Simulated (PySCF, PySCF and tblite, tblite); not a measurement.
**C₇H₁₀F₂O: conformers and averaged spectra**

Aim: find the conformers of C₇H₁₀F₂O (`O=C1CCC(C(F)F)CC1`), weigh them, and average their properties.

Computed with tblite 0.8.0 (tight binding) and PySCF 2.14.0 (DFT, with response routines of our own); each step states its level. Atoms count from 0 throughout.

## Step 1: The molecule as given

20 atoms, charge 0, multiplicity 1; geometry from: MMFF94s geometry.

Bonds of the start (Å): C1–C2 1.51, C1–C9 1.52, C2–C3 1.51, C2–H10 1.10, C2–H11 1.10, C3–C4 1.54, C3–H12 1.11, C3–H13 1.09, C4–C5 1.52, C4–C8 1.53, C4–H14 1.10, C5–F6 1.36, C5–F7 1.36, C5–H15 1.09, C8–C9 1.53, C8–H16 1.09, C8–H17 1.10, C9–H18 1.09, C9–H19 1.09, O0–C1 1.22.

## Step 2: GFN2-xTB relaxation, conformer 1

Job settings and geometry (Å):

```
{"job": {"xc": "GFN2-xTB", "basis": "xTB", "kind": "relax"}, "charge": 0, "multiplicity": 1}
O     -3.011000     0.768700     0.770100
C     -1.959800     0.467000     0.229400
C     -1.003800     1.501300    -0.314900
C      0.427000     1.198700     0.056400
C      0.820200    -0.249100    -0.303100
C      2.263900    -0.536400     0.075500
F      3.094300     0.336100    -0.561000
F      2.450300    -0.339900     1.412500
C     -0.127100    -1.244900     0.368400
C     -1.589100    -0.983000    -0.006400
H     -1.298400     2.486500     0.070500
H     -1.135900     1.519800    -1.405200
H      0.546500     1.338000     1.156000
H      1.098800     1.905500    -0.433700
H      0.733800    -0.343200    -1.398100
H      2.571200    -1.554000    -0.162800
H      0.135700    -2.264400     0.090800
H     -0.026400    -1.175400     1.457500
H     -1.757400    -1.194800    -1.064900
H     -2.238000    -1.625900     0.586000
```

On the command line:

```console
$ OMP_NUM_THREADS=1 python ens_run.py task.json out
```

One launch serves the whole session.

Output:

```text
step      E/eV     max force
  0    -915.22750    1.427
  1    -915.25261    1.674
  2    -915.26996    0.354
  3    -915.27347    0.196
  4    -915.27657    0.106
  5    -915.27836    0.102
  6    -915.27968    0.082
  7    -915.28101    0.065
  8    -915.28185    0.055
  9    -915.28229    0.042
 10    -915.28260    0.038
 11    -915.28260    0.038
 12    -915.28276    0.034
 13    -915.28323    0.050
 14    -915.28336    0.050
 15    -915.28369    0.056
 16    -915.28402    0.058
 17    -915.28419    0.036
 18    -915.28438    0.046
 19    -915.28467    0.055
 20    -915.28498    0.053
 21    -915.28521    0.037
 22    -915.28536    0.032
 23    -915.28547    0.042
 24    -915.28561    0.042
 25    -915.28574    0.033
 26    -915.28587    0.029
 27    -915.28601    0.035
 28    -915.28616    0.037
 29    -915.28633    0.032
 30    -915.28649    0.026
 31    -915.28663    0.028
 32    -915.28672    0.024
 33    -915.28676    0.012
 34    -915.28678    0.009
 35    -915.28678    0.008
 36    -915.28679    0.011
 37    -915.28681    0.009
 38    -915.28681    0.007
 39    -915.28682    0.007
 40    -915.28683    0.010
 41    -915.28684    0.012
 42    -915.28686    0.010
 43    -915.28687    0.009
 44    -915.28689    0.009
 45    -915.28690    0.014
 46    -915.28692    0.016
 47    -915.28694    0.012
 48    -915.28696    0.010
 49    -915.28697    0.008
 50    -915.28697    0.008
 51    -915.28698    0.007
 52    -915.28699    0.006
 53    -915.28700    0.008
 54    -915.28700    0.009
 55    -915.28701    0.006
 56    -915.28701    0.006
 57    -915.28702    0.006
 58    -915.28703    0.010
 59    -915.28704    0.009
 60    -915.28704    0.005
 61    -915.28704    0.004
 62    -915.28704    0.004
 63    -915.28705    0.005
 64    -915.28705    0.004
 65    -915.28705    0.003
```

The energy fell by 0.060 eV, and the atoms moved 0.05 Å (root mean square).

**GFN2-xTB relaxation, conformer 2**

Job settings and geometry (Å):

```
{"job": {"xc": "GFN2-xTB", "basis": "xTB", "kind": "relax"}, "charge": 0, "multiplicity": 1}
O      3.173000    -0.106500    -0.477500
C      2.016400    -0.059000    -0.035900
C      1.351500     1.241800     0.308300
C     -0.081600     1.268700    -0.248100
C     -0.881100     0.027700     0.219300
C     -2.303300     0.067700    -0.350700
F     -2.999800    -0.989200     0.119600
F     -2.926300     1.184400     0.106500
C     -0.154600    -1.261600    -0.214000
C      1.257800    -1.322100     0.334300
H      1.914300     2.067000    -0.133200
H      1.342900     1.363000     1.395300
H     -0.052700     1.294900    -1.326400
H     -0.577300     2.177900     0.088800
H     -0.953000     0.050900     1.309700
H     -2.334000     0.059900    -1.429200
H     -0.715300    -2.132800     0.136600
H     -0.130400    -1.319500    -1.311200
H      1.258900    -1.417400     1.426600
H      1.789400    -2.185200    -0.084000
```

Output:

```text
step      E/eV     max force
  0    -915.18744    2.723
  1    -915.22347    3.210
  2    -915.28213    0.464
  3    -915.28726    0.243
  4    -915.29128    0.110
  5    -915.29222    0.087
  6    -915.29402    0.123
  7    -915.29524    0.101
  8    -915.29612    0.050
  9    -915.29648    0.050
 10    -915.29681    0.047
 11    -915.29724    0.054
 12    -915.29773    0.054
 13    -915.29813    0.042
 14    -915.29837    0.032
 15    -915.29837    0.032
 16    -915.29846    0.025
 17    -915.29864    0.035
 18    -915.29868    0.041
 19    -915.29875    0.040
 20    -915.29893    0.028
 21    -915.29900    0.031
 22    -915.29916    0.039
 23    -915.29931    0.032
 24    -915.29945    0.030
 25    -915.29956    0.029
 26    -915.29967    0.033
 27    -915.29978    0.029
 28    -915.29989    0.023
 29    -915.29997    0.021
 30    -915.30003    0.026
 31    -915.30009    0.024
 32    -915.30012    0.012
 33    -915.30014    0.009
 34    -915.30015    0.009
 35    -915.30017    0.010
 36    -915.30018    0.009
 37    -915.30019    0.007
 38    -915.30020    0.008
 39    -915.30021    0.009
 40    -915.30021    0.005
 41    -915.30022    0.004
```

Relaxing gained 0.113 eV and moved the atoms by 0.04 Å on average (rms).

## Step 3: GFN2-xTB relaxation, conformer 3

Job settings and geometry (Å):

```
{"job": {"xc": "GFN2-xTB", "basis": "xTB", "kind": "relax"}, "charge": 0, "multiplicity": 1}
O     -2.794800     1.303600    -0.081000
C     -1.682500     0.820500    -0.147400
C     -1.439900    -0.586200    -0.662900
C     -0.461100    -1.331800     0.204200
C      0.841400    -0.566800     0.475000
C      1.716300    -0.484800    -0.782400
F      2.891100     0.132800    -0.473600
F      2.046600    -1.732400    -1.185600
C      0.529000     0.819200     1.047700
C     -0.447000     1.626000     0.190400
H     -1.090300    -0.506400    -1.698200
H     -2.409600    -1.118500    -0.683700
H     -0.247500    -2.314200    -0.225600
H     -0.932700    -1.542100     1.178700
H      1.411600    -1.108900     1.226300
H      1.256200     0.049400    -1.602100
H      0.079100     0.690700     2.044200
H      1.445800     1.389100     1.195300
H     -0.744800     2.536700     0.727900
H      0.027900     1.934800    -0.750100
```

Output:

```text
step      E/eV     max force
  0    -915.19771    1.005
  1    -915.22608    1.140
  2    -915.23603    0.478
  3    -915.24090    0.237
  4    -915.24432    0.103
  5    -915.24580    0.093
  6    -915.24706    0.095
  7    -915.24799    0.063
  8    -915.24861    0.054
  9    -915.24901    0.051
 10    -915.24937    0.042
 11    -915.24978    0.052
 12    -915.25023    0.056
 13    -915.25065    0.044
 14    -915.25100    0.047
 15    -915.25128    0.036
 16    -915.25128    0.036
 17    -915.25141    0.034
 18    -915.25166    0.039
 19    -915.25172    0.048
 20    -915.25184    0.033
 21    -915.25196    0.022
 22    -915.25203    0.027
 23    -915.25213    0.032
 24    -915.25226    0.040
 25    -915.25241    0.033
 26    -915.25255    0.031
 27    -915.25267    0.024
 28    -915.25277    0.025
 29    -915.25288    0.026
 30    -915.25301    0.037
 31    -915.25312    0.028
 32    -915.25320    0.019
 33    -915.25325    0.020
 34    -915.25329    0.019
 35    -915.25333    0.016
 36    -915.25336    0.012
 37    -915.25339    0.013
 38    -915.25342    0.012
 39    -915.25344    0.011
 40    -915.25346    0.011
 41    -915.25347    0.011
 42    -915.25349    0.010
 43    -915.25351    0.014
 44    -915.25354    0.013
 45    -915.25356    0.012
 46    -915.25359    0.013
 47    -915.25362    0.013
 48    -915.25364    0.012
 49    -915.25366    0.009
 50    -915.25368    0.010
 51    -915.25370    0.011
 52    -915.25373    0.014
 53    -915.25376    0.011
 54    -915.25379    0.010
 55    -915.25381    0.010
 56    -915.25382    0.011
 57    -915.25384    0.013
 58    -915.25386    0.010
 59    -915.25388    0.012
 60    -915.25390    0.011
 61    -915.25392    0.008
 62    -915.25393    0.005
 63    -915.25394    0.005
 64    -915.25394    0.004
```

The energy fell by 0.056 eV, and the atoms moved 0.05 Å (root mean square).

**GFN2-xTB relaxation, conformer 4**

Job settings and geometry (Å):

```
{"job": {"xc": "GFN2-xTB", "basis": "xTB", "kind": "relax"}, "charge": 0, "multiplicity": 1}
O     -3.219300     0.173500     0.138500
C     -2.013500     0.065300     0.018900
C     -1.106600     1.264200    -0.169300
C      0.121500     0.883300    -0.978900
C      0.944400    -0.238200    -0.284100
C      2.127000     0.332300     0.480900
F      2.866100    -0.680300     0.998000
F      2.955900     1.009500    -0.360400
C      0.092900    -1.134200     0.623200
C     -1.336800    -1.293400     0.100600
H     -0.844600     1.666000     0.807200
H     -1.683100     2.028800    -0.716400
H      0.733000     1.762600    -1.154700
H     -0.199300     0.507800    -1.955900
H      1.355700    -0.855800    -1.090200
H      1.830500     1.006000     1.305700
H      0.563000    -2.111500     0.724300
H      0.044500    -0.707200     1.632000
H     -1.335700    -1.732800    -0.898700
H     -1.900800    -1.935300     0.776400
```

Output:

```text
step      E/eV     max force
  0    -915.14991    1.181
  1    -915.16943    1.323
  2    -915.18411    0.239
  3    -915.19026    0.285
  4    -915.19723    0.178
  5    -915.19941    0.116
  6    -915.20311    0.118
  7    -915.20502    0.119
  8    -915.20620    0.065
  9    -915.20692    0.057
 10    -915.20767    0.069
 11    -915.20825    0.056
 12    -915.20867    0.041
 13    -915.20902    0.040
 14    -915.20902    0.040
 15    -915.20919    0.033
 16    -915.20956    0.061
 17    -915.20968    0.031
 18    -915.20990    0.076
 19    -915.21021    0.093
 20    -915.21049    0.061
 21    -915.21079    0.040
 22    -915.21112    0.061
 23    -915.21147    0.088
 24    -915.21174    0.066
 25    -915.21194    0.036
 26    -915.21213    0.050
 27    -915.21237    0.075
 28    -915.21260    0.064
 29    -915.21274    0.027
 30    -915.21281    0.017
 31    -915.21288    0.031
 32    -915.21294    0.038
 33    -915.21302    0.027
 34    -915.21310    0.021
 35    -915.21318    0.030
 36    -915.21325    0.033
 37    -915.21331    0.022
 38    -915.21335    0.018
 39    -915.21339    0.022
 40    -915.21343    0.029
 41    -915.21347    0.023
 42    -915.21351    0.014
 43    -915.21355    0.012
 44    -915.21357    0.017
 45    -915.21359    0.012
 46    -915.21360    0.007
 47    -915.21362    0.013
 48    -915.21363    0.019
 49    -915.21365    0.015
 50    -915.21366    0.009
 51    -915.21367    0.008
 52    -915.21368    0.017
 53    -915.21370    0.023
 54    -915.21372    0.021
 55    -915.21374    0.011
 56    -915.21377    0.017
 57    -915.21379    0.023
 58    -915.21381    0.017
 59    -915.21383    0.012
 60    -915.21384    0.007
 61    -915.21385    0.010
 62    -915.21386    0.007
 63    -915.21386    0.007
 64    -915.21386    0.007
 65    -915.21387    0.005
 66    -915.21387    0.004
```

Gain 0.064 eV; displacement 0.06 Å root mean square.

## Step 4: GFN2-xTB relaxation, conformer 5

Job settings and geometry (Å):

```
{"job": {"xc": "GFN2-xTB", "basis": "xTB", "kind": "relax"}, "charge": 0, "multiplicity": 1}
O     -2.982500     0.218100    -0.709700
C     -1.784300     0.106500    -0.544200
C     -1.153800    -1.217400    -0.116300
C     -0.144500    -0.995600     0.985400
C      0.892900     0.091800     0.702000
C      1.925700    -0.341200    -0.344600
F      2.549700    -1.468300     0.075300
F      1.347200    -0.631000    -1.519200
C      0.190200     1.395600     0.302100
C     -0.828200     1.234000    -0.825500
H     -0.712600    -1.679500    -1.002200
H     -1.961200    -1.883400     0.235300
H      0.352800    -1.950700     1.226200
H     -0.680300    -0.719700     1.904200
H      1.442100     0.283100     1.629000
H      2.687700     0.429000    -0.499800
H     -0.342800     1.783700     1.187800
H      0.921300     2.157200     0.027700
H     -1.398900     2.164200    -0.937500
H     -0.325600     1.034300    -1.779100
```

Output:

```text
step      E/eV     max force
  0    -915.16618    1.049
  1    -915.19737    1.046
  2    -915.20776    0.488
  3    -915.21343    0.231
  4    -915.21803    0.122
  5    -915.22015    0.125
  6    -915.22295    0.135
  7    -915.22496    0.084
  8    -915.22640    0.070
  9    -915.22721    0.069
 10    -915.22787    0.061
 11    -915.22849    0.051
 12    -915.22905    0.056
 13    -915.22946    0.047
 14    -915.22974    0.039
 15    -915.22974    0.039
 16    -915.22984    0.031
 17    -915.23007    0.057
 18    -915.23013    0.055
 19    -915.23023    0.049
 20    -915.23053    0.027
 21    -915.23060    0.027
 22    -915.23087    0.037
 23    -915.23106    0.033
 24    -915.23125    0.029
 25    -915.23140    0.040
 26    -915.23159    0.048
 27    -915.23186    0.051
 28    -915.23225    0.049
 29    -915.23271    0.044
 30    -915.23311    0.038
 31    -915.23341    0.036
 32    -915.23364    0.035
 33    -915.23381    0.022
 34    -915.23391    0.022
 35    -915.23399    0.022
 36    -915.23409    0.027
 37    -915.23420    0.023
 38    -915.23432    0.020
 39    -915.23441    0.023
 40    -915.23448    0.025
 41    -915.23456    0.023
 42    -915.23465    0.022
 43    -915.23474    0.024
 44    -915.23480    0.021
 45    -915.23485    0.020
 46    -915.23489    0.012
 47    -915.23492    0.012
 48    -915.23494    0.013
 49    -915.23496    0.016
 50    -915.23500    0.014
 51    -915.23504    0.018
 52    -915.23508    0.014
 53    -915.23510    0.012
 54    -915.23512    0.012
 55    -915.23514    0.010
 56    -915.23515    0.007
 57    -915.23516    0.005
 58    -915.23516    0.006
 59    -915.23517    0.004
```

Relaxing gained 0.069 eV and moved the atoms by 0.08 Å on average (rms).

GFN2-xTB relaxation, conformer 6:

Job settings and geometry (Å):

```
{"job": {"xc": "GFN2-xTB", "basis": "xTB", "kind": "relax"}, "charge": 0, "multiplicity": 1}
O     -3.139600    -0.245100    -0.689500
C     -1.968400    -0.113900    -0.391400
C     -0.979400    -1.274300    -0.496900
C      0.095900    -1.135500     0.554300
C      0.888000     0.176200     0.469500
C      2.204800    -0.014000    -0.284400
F      2.967200    -0.936500     0.352700
F      1.979400    -0.485300    -1.524300
C      0.072100     1.299200    -0.192100
C     -1.420800     1.194800     0.138300
H     -0.563600    -1.267600    -1.509300
H     -1.540200    -2.211000    -0.355200
H      0.760800    -2.008400     0.529600
H     -0.379300    -1.178600     1.547700
H      1.135800     0.485100     1.490900
H      2.781800     0.915200    -0.347600
H      0.453200     2.278000     0.139700
H      0.189900     1.267100    -1.283900
H     -1.586600     1.249100     1.220300
H     -1.956100     2.016200    -0.341500
```

Output:

```text
step      E/eV     max force
  0    -915.14516    1.048
  1    -915.17051    1.167
  2    -915.18451    0.277
  3    -915.19089    0.254
  4    -915.19885    0.157
  5    -915.20128    0.121
  6    -915.20525    0.121
  7    -915.20726    0.101
  8    -915.20859    0.071
  9    -915.20930    0.055
 10    -915.20995    0.052
 11    -915.21051    0.060
 12    -915.21099    0.064
 13    -915.21137    0.042
 14    -915.21170    0.036
 15    -915.21170    0.036
 16    -915.21184    0.033
 17    -915.21212    0.071
 18    -915.21224    0.042
 19    -915.21239    0.053
 20    -915.21275    0.057
 21    -915.21297    0.049
 22    -915.21326    0.043
 23    -915.21349    0.042
 24    -915.21374    0.042
 25    -915.21397    0.049
 26    -915.21416    0.032
 27    -915.21430    0.029
 28    -915.21446    0.031
 29    -915.21466    0.051
 30    -915.21485    0.046
 31    -915.21496    0.020
 32    -915.21501    0.017
 33    -915.21505    0.019
 34    -915.21510    0.028
 35    -915.21515    0.024
 36    -915.21520    0.015
 37    -915.21523    0.012
 38    -915.21526    0.014
 39    -915.21529    0.013
 40    -915.21531    0.015
 41    -915.21534    0.013
 42    -915.21536    0.012
 43    -915.21538    0.010
 44    -915.21539    0.008
 45    -915.21540    0.009
 46    -915.21542    0.008
 47    -915.21543    0.009
 48    -915.21543    0.006
 49    -915.21544    0.005
 50    -915.21544    0.005
 51    -915.21545    0.004
 52    -915.21545    0.004
 53    -915.21545    0.005
 54    -915.21546    0.007
 55    -915.21547    0.005
 56    -915.21547    0.006
 57    -915.21548    0.006
 58    -915.21548    0.007
 59    -915.21549    0.006
 60    -915.21550    0.005
 61    -915.21550    0.003
```

Gain 0.070 eV; displacement 0.05 Å root mean square.

## Step 5: Shieldings, conformer 1: PBE0/pcSseg-1

Job settings and geometry (Å):

```
{"job": {"xc": "PBE0", "basis": "pcSseg-1", "kind": "nmr", "pop": true}, "charge": 0, "multiplicity": 1}
O     -2.971962     0.768057     0.866262
C     -1.978557     0.469903     0.257144
C     -1.023395     1.489396    -0.320818
C      0.419511     1.190010     0.083974
C      0.804038    -0.237874    -0.307504
C      2.253963    -0.525998     0.074404
F      3.100977     0.298696    -0.590171
F      2.473018    -0.307134     1.393070
C     -0.131994    -1.233844     0.375848
C     -1.583491    -0.965018    -0.022236
H     -1.314958     2.485532     0.013701
H     -1.114221     1.452373    -1.409769
H      0.526227     1.304994     1.164697
H      1.091907     1.901736    -0.398610
H      0.739266    -0.351347    -1.395497
H      2.561320    -1.561389    -0.143440
H      0.136480    -2.256933     0.102560
H     -0.028200    -1.136509     1.458571
H     -1.707458    -1.140763    -1.094133
H     -2.257617    -1.633212     0.515002
```

Output:

```text
coarse grid: 17064 points
cycle   1  E = -546.7686890050  dE =  1.516e+00  |g| = 9.991e-01  |ddm| = 3.961e+00
cycle   2  E = -546.3753082331  dE =  3.934e-01  |g| = 1.784e+00  |ddm| = 2.518e+00
cycle   3  E = -546.9424223367  dE = -5.671e-01  |g| = 2.571e-01  |ddm| = 1.942e+00
cycle   4  E = -546.9549564140  dE = -1.253e-02  |g| = 8.292e-02  |ddm| = 2.346e-01
cycle   5  E = -546.9561312742  dE = -1.175e-03  |g| = 1.731e-02  |ddm| = 6.638e-02
cycle   6  E = -546.9561840057  dE = -5.273e-05  |g| = 6.497e-03  |ddm| = 1.679e-02
cycle   7  E = -546.9561918286  dE = -7.823e-06  |g| = 1.226e-03  |ddm| = 5.739e-03
final grid: 166592 points
cycle   8  E = -547.0416906578  dE = -5.234e-05  |g| = 1.425e-02  |ddm| = 3.461e-02
cycle   9  E = -547.0415923520  dE =  9.831e-05  |g| = 2.688e-02  |ddm| = 3.099e-02
cycle  10  E = -547.0417307555  dE = -1.384e-04  |g| = 2.716e-03  |ddm| = 2.149e-02
cycle  11  E = -547.0417322052  dE = -1.450e-06  |g| = 4.336e-04  |ddm| = 2.190e-03
cycle  12  E = -547.0417322333  dE = -2.811e-08  |g| = 1.556e-04  |ddm| = 4.854e-04
cycle  13  E = -547.0417322369  dE = -3.601e-09  |g| = 3.934e-05  |ddm| = 1.222e-04
cycle  14  E = -547.0417322372  dE = -2.856e-10  |g| = 9.501e-06  |ddm| = 3.750e-05
converged SCF energy = -547.0417322372

GIAO shielding tensors (ppm)
atom      isotropic    diamagn.    paramagn.     s11        s22        s33       span
  0 O     -349.916     394.669    -744.585   -943.434   -417.523    311.210   1254.643
  1 C      -25.197     247.748    -272.944   -109.671    -71.575    105.657    215.328
  2 C      143.735     250.034    -106.298    130.693    134.095    166.418     35.725
  3 C      160.199     247.846     -87.647    148.838    159.055    172.703     23.866
  4 C      141.353     249.794    -108.442    128.069    137.176    158.813     30.743
  5 C       63.139     238.917    -175.777     44.037     68.740     76.641     32.604
  6 F      311.617     472.052    -160.435    201.027    332.824    401.000    199.973
  7 F      327.832     474.204    -146.372    228.047    344.394    411.055    183.008
  8 C      155.555     248.514     -92.958    142.164    152.687    171.816     29.652
  9 C      143.284     250.255    -106.971    130.702    133.517    165.632     34.930
 10 H       29.265      29.617      -0.352     25.045     27.788     34.962      9.916
 11 H       29.494      30.084      -0.590     26.778     27.493     34.210      7.433
 12 H       29.908      31.324      -1.417     25.054     30.222     34.447      9.392
 13 H       29.366      30.620      -1.254     23.385     29.334     35.378     11.994
 14 H       29.889      32.805      -2.916     27.078     28.596     33.994      6.916
 15 H       25.512      27.910      -2.398     23.037     24.409     29.090      6.053
 16 H       29.801      31.103      -1.303     24.676     28.551     36.175     11.500
 17 H       30.042      31.425      -1.383     25.563     30.098     34.465      8.902
 18 H       29.472      30.139      -0.667     26.707     27.594     34.114      7.407
 19 H       29.325      29.663      -0.339     25.203     27.768     35.003      9.800
```

It took 41 s on 1 thread of Arm Neoverse V2, shared host; peak memory 0.98 GiB.

Key values: HOMO -7.19 eV, LUMO -0.62 eV; dipole 2.98 D.

(Continued in part 2 of 3.)
